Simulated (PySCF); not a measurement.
# GeH₆O₂Si: core binding energies at several levels of theory

How much do the core binding energies of GeH₆O₂Si (`O[SiH](O)[GeH3]`) depend on the level of theory, and what does each level cost?

Programs: PySCF 2.14.0, with density-fitted response routines of our own. Each step states its level of theory. These are calculated values for one molecule in the gas phase, unless marked as measured. Atoms count from 0, in the outputs and in this text.

## Step 1: The starting structure

10 atoms, charge 0, multiplicity 1; geometry from: GFN2-xTB. The atoms were then displaced at random by about 0.01 Å, so the start is not that level's minimum.

Bonds of the start (Å): O0–Si1 1.61, Si1–O2 1.64, Si1–Ge3 2.36, O0–H4 0.98, Si1–H5 1.46, O2–H6 0.97, Ge3–H7 1.50, Ge3–H8 1.48, Ge3–H9 1.49.

## Step 2: Optimising the geometry at PBE0-D3(BJ)/def2-SVP

The job: settings as JSON, then the geometry in Å.

```
{"job": {"xc": "PBE0", "basis": "def2-SVP", "d3": "d3bj", "grid": 1, "shake": 0.01, "kind": "geom"}, "charge": 0, "multiplicity": 1}
O     -1.372870    -1.081880    -0.844630
Si    -0.736390    -0.163180     0.317270
O     -1.449880     1.307720     0.197390
Ge     1.568860    -0.128580    -0.179060
H     -2.325330    -0.976250    -1.055320
H     -1.050330    -0.704150     1.638980
H     -1.098320     2.039680     0.722650
H      1.955840     0.443040    -1.507630
H      2.220980    -1.452500    -0.110870
H      2.337870     0.695190     0.800170
```

On the command line:

```
OMP_NUM_THREADS=1 python probes_run.py task.json out
```

The driver reads the jobs from task.json and runs them one after another.

Standard output:

```text
step   0  E = -2519.60854411  max force = 0.031428
step   1  E = -2519.61577322  max force = 0.007691
step   2  E = -2519.61614145  max force = 0.001324
step   3  E = -2519.61617905  max force = 0.000675
step   4  E = -2519.61623011  max force = 0.001479
step   5  E = -2519.61625945  max force = 0.001673
step   6  E = -2519.61628939  max force = 0.001011
step   7  E = -2519.61631296  max force = 0.000678
step   8  E = -2519.61634887  max force = 0.001241
step   9  E = -2519.61638020  max force = 0.001654
step  10  E = -2519.61641197  max force = 0.001163
step  11  E = -2519.61643715  max force = 0.000779
step  12  E = -2519.61644348  max force = 0.000939
step  13  E = -2519.61646519  max force = 0.000973
step  14  E = -2519.61649584  max force = 0.000579
step  15  E = -2519.61651057  max force = 0.000660
step  16  E = -2519.61651901  max force = 0.000528
step  17  E = -2519.61652264  max force = 0.000746
step  18  E = -2519.61652892  max force = 0.000451
step  19  E = -2519.61653619  max force = 0.000378
optimisation converged
```

Wall time 93 s (1 thread of Arm Neoverse V1, shared host); peak memory 0.45 GiB.

The steps of the relaxation:

```
step  energy from step 0 (eV)  largest force component (eV/Å)
   0                   0.0000                          1.6161
   1                  -0.1967                          0.3955
   2                  -0.2067                          0.0681
   3                  -0.2078                          0.0347
   4                  -0.2091                          0.0761
   5                  -0.2099                          0.0860
   6                  -0.2108                          0.0520
   7                  -0.2114                          0.0349
   8                  -0.2124                          0.0638
   9                  -0.2132                          0.0851
  10                  -0.2141                          0.0598
  11                  -0.2148                          0.0401
  12                  -0.2150                          0.0483
  13                  -0.2155                          0.0500
  14                  -0.2164                          0.0298
  15                  -0.2168                          0.0339
  16                  -0.2170                          0.0272
  17                  -0.2171                          0.0384
  18                  -0.2173                          0.0232
  19                  -0.2175                          0.0194
```

Close pairs (by a distance rule), those that changed most:

```
   bond  before (Å)  after (Å)  change (Å)
 Ge3–H8       1.477      1.540      +0.063
 Ge3–H9       1.493      1.543      +0.050
 O0–Si1       1.612      1.658      +0.046
 Ge3–H7       1.497      1.539      +0.042
 Si1–H5       1.462      1.502      +0.039
 Si1–O2       1.639      1.667      +0.028
  O0–H4       0.981      0.963      -0.018
Si1–Ge3       2.358      2.372      +0.014
```

The final coordinates are the input of the step that follows.

```
                         at the end point                value
  point group (found at 0.08 Å tolerance)                   C1
rotational constants (GHz, main isotopes)  6.192, 1.782, 1.503
                        dipole moment (D)                 2.38
```

## Step 3: Core holes by ΔSCF: SCAN, X2C

The job: settings as JSON, then the geometry in Å.

```
{"job": {"kind": "xps"}, "charge": 0, "multiplicity": 1}
O     -1.461561    -0.961276    -0.883021
Si    -0.664905    -0.120232     0.303676
O     -1.269430     1.432996     0.324155
Ge     1.621543    -0.163898    -0.327102
H     -2.421265    -0.881722    -0.885521
H     -0.880362    -0.718462     1.663978
H     -1.325543     1.877474     1.174121
H      1.804330     0.414798    -1.741484
H      2.195363    -1.592966    -0.301626
H      2.453278     0.693155     0.650023
```

With the program's defaults for keys left out, this is: delta-SCF UKS SCAN, pcX-2 on the ionised atom, pcseg-1 elsewhere, spin-free X2C.

Standard output:

```text
ground state, core basis on atom 0 (O), 134 functions
  cycle   1  E = -2538.00060759  |g| = 1.04e+00
  cycle   2  E = -2537.39212409  |g| = 2.03e+00
  cycle   3  E = -2538.18842856  |g| = 1.17e-01
  cycle   4  E = -2538.19121383  |g| = 5.45e-02
  cycle   5  E = -2538.19164284  |g| = 2.86e-02
  cycle   6  E = -2538.19179245  |g| = 5.17e-03
  cycle   7  E = -2538.19180167  |g| = 1.46e-03
  cycle   8  E = -2538.19179984  |g| = 1.81e-04
  E(ground) = -2538.35808558 Eh
hole in O 1s of atom 0
  cycle   1  E = -2517.58188482  |g| = 2.22e+00
  cycle   2  E = -2516.55552875  |g| = 2.33e+00
  cycle   3  E = -2518.26307458  |g| = 5.41e-01
  cycle   4  E = -2518.35076575  |g| = 3.27e-01
  cycle   5  E = -2518.38833116  |g| = 1.42e-01
  cycle   6  E = -2518.39594495  |g| = 3.09e-02
  cycle   7  E = -2518.39651452  |g| = 5.53e-03
  cycle   8  E = -2518.39653244  |g| = 1.64e-03
  cycle   9  E = -2518.39653143  |g| = 8.85e-04
  cycle  10  E = -2518.39653485  |g| = 2.24e-04
  E(ion) = -2518.56317852 Eh   <S^2> = 0.7618   hole on atom = 1.000   binding energy = 538.647 eV
ground state, core basis on atom 1 (Si), 145 functions
  cycle   1  E = -2538.26538432  |g| = 2.98e-01
  cycle   2  E = -2538.26366457  |g| = 1.29e-01
  cycle   3  E = -2538.26217084  |g| = 1.52e-01
  cycle   4  E = -2538.26645396  |g| = 1.68e-02
  cycle   5  E = -2538.26649829  |g| = 3.60e-03
  cycle   6  E = -2538.26649920  |g| = 9.06e-04
  cycle   7  E = -2538.26650103  |g| = 1.99e-04
  E(ground) = -2538.39461316 Eh
hole in Si 1s of atom 1
  cycle   1  E = -2469.30198952  |g| = 4.35e+00
  cycle   2  E = -2469.12301184  |g| = 2.29e+00
  cycle   3  E = -2469.76027172  |g| = 1.00e+00
  cycle   4  E = -2470.29358942  |g| = 4.02e-01
  cycle   5  E = -2470.33995558  |g| = 1.92e-01
  cycle   6  E = -2470.35776802  |g| = 2.53e-02
  cycle   7  E = -2470.35800714  |g| = 6.67e-03
  cycle   8  E = -2470.35801383  |g| = 6.37e-03
  cycle   9  E = -2470.35802812  |g| = 1.37e-03
  cycle  10  E = -2470.35803019  |g| = 2.96e-04
  E(ion) = -2470.49322947 Eh   <S^2> = 0.7520   hole on atom = 1.000   binding energy = 1847.691 eV
hole in Si 2p of atom 1
  cycle   1  E = -2533.96770076  |g| = 1.24e+00
  cycle   2  E = -2533.66798670  |g| = 1.26e+00
  cycle   3  E = -2534.21574691  |g| = 3.86e-01
  cycle   4  E = -2534.28407300  |g| = 1.60e-01
  cycle   5  E = -2534.29151218  |g| = 6.36e-02
  cycle   6  E = -2534.29375215  |g| = 4.82e-03
  cycle   7  E = -2534.29376009  |g| = 3.25e-03
  cycle   8  E = -2534.29376097  |g| = 1.98e-03
  cycle   9  E = -2534.29376495  |g| = 3.16e-04
  E(ion) = -2534.43230427 Eh   <S^2> = 0.7525   hole on atom = 1.003   binding energy = 107.820 eV
  2p3/2 = 107.640 eV   2p1/2 = 108.265 eV
```

It took 14 s on 1 thread of Arm Neoverse V1, shared host; peak memory 0.45 GiB.

The holes in one table. −ε is the ground-state orbital energy:

```
       hole  stands for                   environment  ΔSCF (eV; 2p as the shell's mean)  −ε (eV)   ⟨S²⟩
  O1s on O0      O0, O2        oxygen bonded to Si, H                             538.65    516.8  0.762
Si1s on Si1         Si1  silicon bonded to Ge, 2 O, H                            1847.69   1794.4  0.752
Si2p on Si1         Si1  silicon bonded to Ge, 2 O, H                             107.85     97.1  0.753
```

Each hole run stands for the others of its class of like atoms.

With the spin-orbit splitting: Si1 2p3/2 107.64, 2p1/2 108.27 eV. The table gives each 2p level as the mean over the whole 2p shell (two parts 2p3/2, one part 2p1/2), which differs a little from the single hole in the log.

## Step 4: Core holes by ΔSCF: B3LYP, X2C

The job, as its differences from that of step 3:

```diff
@@ -1,2 +1,2 @@
-{"job": {"kind": "xps"}, "charge": 0, "multiplicity": 1}
+{"job": {"kind": "xps", "xc": "B3LYP"}, "charge": 0, "multiplicity": 1}
 O     -1.461561    -0.961276    -0.883021
```

Level: delta-SCF UKS B3LYP, pcX-2 on the ionised atom, pcseg-1 elsewhere, spin-free X2C.

Standard output:

```text
ground state, core basis on atom 0 (O), 134 functions
  cycle   1  E = -2538.17310807  |g| = 1.02e+00
  cycle   2  E = -2537.75251832  |g| = 1.79e+00
  cycle   3  E = -2538.35784937  |g| = 7.40e-02
  cycle   4  E = -2538.35904327  |g| = 2.95e-02
  cycle   5  E = -2538.35915813  |g| = 1.62e-02
  cycle   6  E = -2538.35920422  |g| = 1.70e-03
  cycle   7  E = -2538.35920821  |g| = 3.36e-04
  E(ground) = -2538.36227597 Eh
hole in O 1s of atom 0
  cycle   1  E = -2517.76402184  |g| = 2.23e+00
  cycle   2  E = -2517.48888116  |g| = 2.10e+00
  cycle   3  E = -2518.54248504  |g| = 3.12e-01
  cycle   4  E = -2518.55996710  |g| = 1.74e-01
  cycle   5  E = -2518.57116359  |g| = 3.63e-02
  cycle   6  E = -2518.57164778  |g| = 5.78e-03
  cycle   7  E = -2518.57167092  |g| = 1.34e-03
  cycle   8  E = -2518.57167114  |g| = 4.22e-04
  E(ion) = -2518.57458056 Eh   <S^2> = 0.7567   hole on atom = 1.000   binding energy = 538.451 eV
ground state, core basis on atom 1 (Si), 145 functions
  cycle   1  E = -2538.40669661  |g| = 1.72e-01
  cycle   2  E = -2538.40651215  |g| = 7.22e-02
  cycle   3  E = -2538.40662836  |g| = 6.10e-02
  cycle   4  E = -2538.40728083  |g| = 1.27e-02
  cycle   5  E = -2538.40730820  |g| = 1.55e-03
  cycle   6  E = -2538.40730773  |g| = 4.47e-04
  E(ground) = -2538.41092364 Eh
hole in Si 1s of atom 1
  cycle   1  E = -2469.47969131  |g| = 4.39e+00
  cycle   2  E = -2469.63496196  |g| = 2.12e+00
  cycle   3  E = -2470.21232333  |g| = 8.21e-01
  cycle   4  E = -2470.50569291  |g| = 3.53e-01
  cycle   5  E = -2470.54790421  |g| = 1.21e-01
  cycle   6  E = -2470.55494977  |g| = 9.36e-03
  cycle   7  E = -2470.55498263  |g| = 3.13e-03
  cycle   8  E = -2470.55498841  |g| = 1.86e-03
  cycle   9  E = -2470.55498779  |g| = 2.34e-04
  E(ion) = -2470.55859896 Eh   <S^2> = 0.7517   hole on atom = 1.000   binding energy = 1846.356 eV
hole in Si 2p of atom 1
  cycle   1  E = -2534.11490651  |g| = 1.23e+00
  cycle   2  E = -2534.00884183  |g| = 1.12e+00
  cycle   3  E = -2534.40312682  |g| = 3.00e-01
  cycle   4  E = -2534.43964152  |g| = 1.21e-01
  cycle   5  E = -2534.44428621  |g| = 3.75e-02
  cycle   6  E = -2534.44504340  |g| = 2.01e-03
  cycle   7  E = -2534.44504489  |g| = 8.57e-04
  cycle   8  E = -2534.44504400  |g| = 6.61e-04
  cycle   9  E = -2534.44504584  |g| = 1.52e-04
  E(ion) = -2534.44864018 Eh   <S^2> = 0.7526   hole on atom = 1.002   binding energy = 107.819 eV
  2p3/2 = 107.635 eV   2p1/2 = 108.256 eV
```

Run time: 19 s. Hardware: 1 thread of Arm Neoverse V1, shared host; peak memory 0.54 GiB.

Binding energies by hole, beside the orbital energy of the ground state; the difference holds orbital relaxation and, for a density functional, its self-interaction error:

```
       hole  stands for                   environment  ΔSCF (eV; 2p as the shell's mean)  −ε (eV)   ⟨S²⟩
  O1s on O0      O0, O2        oxygen bonded to Si, H                             538.45    521.0  0.757
Si1s on Si1         Si1  silicon bonded to Ge, 2 O, H                            1846.36   1804.0  0.752
Si2p on Si1         Si1  silicon bonded to Ge, 2 O, H                             107.84     99.7  0.753
```

Each hole run stands for the others of its class of like atoms.

With the spin-orbit splitting: Si1 2p3/2 107.64, 2p1/2 108.26 eV. The table gives each 2p level as the mean over the whole 2p shell (two parts 2p3/2, one part 2p1/2), which differs a little from the single hole in the log.

## Step 5: X-ray photoelectron lines: PBE0, X2C

The job, as its differences from that of step 4:

```diff
@@ -1,2 +1,2 @@
-{"job": {"kind": "xps", "xc": "B3LYP"}, "charge": 0, "multiplicity": 1}
+{"job": {"kind": "xps", "xc": "PBE0"}, "charge": 0, "multiplicity": 1}
 O     -1.461561    -0.961276    -0.883021
```

Method: delta-SCF UKS PBE0, pcX-2 on the ionised atom, pcseg-1 elsewhere, spin-free X2C.

Standard output:

```text
ground state, core basis on atom 0 (O), 134 functions
  cycle   1  E = -2537.57357036  |g| = 9.32e-01
  cycle   2  E = -2537.31363898  |g| = 1.49e+00
  cycle   3  E = -2537.72901668  |g| = 5.86e-02
  cycle   4  E = -2537.72972140  |g| = 2.11e-02
  cycle   5  E = -2537.72977430  |g| = 1.20e-02
  cycle   6  E = -2537.72979924  |g| = 1.20e-03
  cycle   7  E = -2537.72979944  |g| = 2.62e-04
  E(ground) = -2537.73223663 Eh
hole in O 1s of atom 0
  cycle   1  E = -2517.15056202  |g| = 2.23e+00
  cycle   2  E = -2517.00171389  |g| = 1.99e+00
  cycle   3  E = -2517.93838355  |g| = 2.80e-01
  cycle   4  E = -2517.95485800  |g| = 1.31e-01
  cycle   5  E = -2517.96114094  |g| = 3.04e-02
  cycle   6  E = -2517.96148121  |g| = 4.48e-03
  cycle   7  E = -2517.96149380  |g| = 1.23e-03
  cycle   8  E = -2517.96149541  |g| = 4.16e-04
  E(ion) = -2517.96379039 Eh   <S^2> = 0.7578   hole on atom = 1.000   binding energy = 537.927 eV
ground state, core basis on atom 1 (Si), 145 functions
  cycle   1  E = -2537.77694532  |g| = 2.16e-01
  cycle   2  E = -2537.77660009  |g| = 7.69e-02
  cycle   3  E = -2537.77647160  |g| = 7.84e-02
  cycle   4  E = -2537.77758480  |g| = 8.91e-03
  cycle   5  E = -2537.77760000  |g| = 1.27e-03
  cycle   6  E = -2537.77760000  |g| = 3.55e-04
  E(ground) = -2537.78055656 Eh
hole in Si 1s of atom 1
  cycle   1  E = -2468.88089891  |g| = 4.38e+00
  cycle   2  E = -2469.19192551  |g| = 1.97e+00
  cycle   3  E = -2469.69727726  |g| = 7.24e-01
  cycle   4  E = -2469.92055544  |g| = 2.99e-01
  cycle   5  E = -2469.95183531  |g| = 9.23e-02
  cycle   6  E = -2469.95590161  |g| = 6.97e-03
  cycle   7  E = -2469.95592240  |g| = 2.10e-03
  cycle   8  E = -2469.95592362  |g| = 1.31e-03
  cycle   9  E = -2469.95592379  |g| = 2.16e-04
  E(ion) = -2469.95887671 Eh   <S^2> = 0.7518   hole on atom = 1.000   binding energy = 1845.522 eV
hole in Si 2p of atom 1
  cycle   1  E = -2533.49819277  |g| = 1.23e+00
  cycle   2  E = -2533.46395868  |g| = 1.02e+00
  cycle   3  E = -2533.79328625  |g| = 2.72e-01
  cycle   4  E = -2533.82348627  |g| = 1.01e-01
  cycle   5  E = -2533.82683608  |g| = 3.09e-02
  cycle   6  E = -2533.82733774  |g| = 1.65e-03
  cycle   7  E = -2533.82734022  |g| = 7.63e-04
  cycle   8  E = -2533.82734079  |g| = 5.48e-04
  cycle   9  E = -2533.82734070  |g| = 1.81e-04
  E(ion) = -2533.83027575 Eh   <S^2> = 0.7532   hole on atom = 1.003   binding energy = 107.493 eV
  2p3/2 = 107.310 eV   2p1/2 = 107.928 eV
```

It took 19 s on 1 thread of Arm Neoverse V1, shared host; peak memory 0.53 GiB.

The holes in one table. −ε is the ground-state orbital energy:

```
       hole  stands for                   environment  ΔSCF (eV; 2p as the shell's mean)  −ε (eV)   ⟨S²⟩
  O1s on O0      O0, O2        oxygen bonded to Si, H                             537.93    523.2  0.758
Si1s on Si1         Si1  silicon bonded to Ge, 2 O, H                            1845.52   1807.7  0.752
Si2p on Si1         Si1  silicon bonded to Ge, 2 O, H                             107.52    100.5  0.753
```

Each hole run stands for the others of its class of like atoms.

With the spin-orbit splitting: Si1 2p3/2 107.31, 2p1/2 107.93 eV. The table gives each 2p level as the mean over the whole 2p shell (two parts 2p3/2, one part 2p1/2), which differs a little from the single hole in the log.

## Step 6: Core holes by ΔSCF: PBE, X2C

The job, as its differences from that of step 5:

```diff
@@ -1,2 +1,2 @@
-{"job": {"kind": "xps", "xc": "PBE0"}, "charge": 0, "multiplicity": 1}
+{"job": {"kind": "xps", "xc": "PBE"}, "charge": 0, "multiplicity": 1}
 O     -1.461561    -0.961276    -0.883021
```

With the program's defaults for keys left out, this is: delta-SCF UKS PBE, pcX-2 on the ionised atom, pcseg-1 elsewhere, spin-free X2C.

Standard output:

```text
ground state, core basis on atom 0 (O), 134 functions
  cycle   1  E = -2537.43964949  |g| = 1.11e+00
  cycle   2  E = -2536.39121286  |g| = 2.50e+00
  cycle   3  E = -2537.65244791  |g| = 1.36e-01
  cycle   4  E = -2537.65738680  |g| = 6.00e-02
  cycle   5  E = -2537.65811671  |g| = 3.59e-02
  cycle   6  E = -2537.65835045  |g| = 7.51e-03
  cycle   7  E = -2537.65836259  |g| = 1.40e-03
  cycle   8  E = -2537.65836462  |g| = 1.97e-04
  E(ground) = -2537.66178924 Eh
hole in O 1s of atom 0
  cycle   1  E = -2517.08760446  |g| = 2.24e+00
  cycle   2  E = -2514.41987828  |g| = 2.78e+00
  cycle   3  E = -2517.60821364  |g| = 7.01e-01
  cycle   4  E = -2517.84481074  |g| = 3.43e-01
  cycle   5  E = -2517.87643538  |g| = 2.51e-01
  cycle   6  E = -2517.89933996  |g| = 5.97e-02
  cycle   7  E = -2517.90122729  |g| = 6.86e-03
  cycle   8  E = -2517.90125240  |g| = 1.69e-03
  cycle   9  E = -2517.90125355  |g| = 7.69e-04
  cycle  10  E = -2517.90125370  |g| = 1.02e-04
  E(ion) = -2517.90449549 Eh   <S^2> = 0.7564   hole on atom = 1.000   binding energy = 537.623 eV
ground state, core basis on atom 1 (Si), 145 functions
  cycle   1  E = -2537.70536853  |g| = 2.74e-01
  cycle   2  E = -2537.70436843  |g| = 1.02e-01
  cycle   3  E = -2537.70250285  |g| = 1.38e-01
  cycle   4  E = -2537.70602384  |g| = 2.37e-02
  cycle   5  E = -2537.70612057  |g| = 4.22e-03
  cycle   6  E = -2537.70612359  |g| = 1.39e-03
  cycle   7  E = -2537.70612710  |g| = 1.96e-04
  E(ground) = -2537.71019842 Eh
hole in Si 1s of atom 1
  cycle   1  E = -2468.84568533  |g| = 4.42e+00
  cycle   2  E = -2468.09367798  |g| = 2.64e+00
  cycle   3  E = -2468.98229315  |g| = 1.19e+00
  cycle   4  E = -2469.79112596  |g| = 5.72e-01
  cycle   5  E = -2469.87294173  |g| = 3.39e-01
  cycle   6  E = -2469.93026478  |g| = 3.34e-02
  cycle   7  E = -2469.93051475  |g| = 1.79e-02
  cycle   8  E = -2469.93062149  |g| = 1.05e-02
  cycle   9  E = -2469.93066265  |g| = 1.93e-03
  cycle  10  E = -2469.93066605  |g| = 3.74e-04
  E(ion) = -2469.93473907 Eh   <S^2> = 0.7514   hole on atom = 1.000   binding energy = 1844.264 eV
hole in Si 2p of atom 1
  cycle   1  E = -2533.43867133  |g| = 1.24e+00
  cycle   2  E = -2532.87165651  |g| = 1.50e+00
  cycle   3  E = -2533.66869525  |g| = 4.32e-01
  cycle   4  E = -2533.75387054  |g| = 2.16e-01
  cycle   5  E = -2533.76668734  |g| = 9.33e-02
  cycle   6  E = -2533.77167487  |g| = 6.94e-03
  cycle   7  E = -2533.77169169  |g| = 3.88e-03
  cycle   8  E = -2533.77169536  |g| = 2.05e-03
  cycle   9  E = -2533.77169910  |g| = 2.86e-04
  E(ion) = -2533.77574614 Eh   <S^2> = 0.7519   hole on atom = 1.002   binding energy = 107.062 eV
  2p3/2 = 106.881 eV   2p1/2 = 107.506 eV
```

Run time: 9.2 s. Hardware: 1 thread of Arm Neoverse V1, shared host; peak memory 0.53 GiB.

Binding energies by hole, beside the orbital energy of the ground state; the difference holds orbital relaxation and, for a density functional, its self-interaction error:

```
       hole  stands for                   environment  ΔSCF (eV; 2p as the shell's mean)  −ε (eV)   ⟨S²⟩
  O1s on O0      O0, O2        oxygen bonded to Si, H                             537.62    510.7  0.756
Si1s on Si1         Si1  silicon bonded to Ge, 2 O, H                            1844.26   1784.5  0.751
Si2p on Si1         Si1  silicon bonded to Ge, 2 O, H                             107.09     94.9  0.752
```

Each hole run stands for the others of its class of like atoms.

With the spin-orbit splitting: Si1 2p3/2 106.88, 2p1/2 107.51 eV. The table gives each 2p level as the mean over the whole 2p shell (two parts 2p3/2, one part 2p1/2), which differs a little from the single hole in the log.

(Continued in part 2 of 2.)
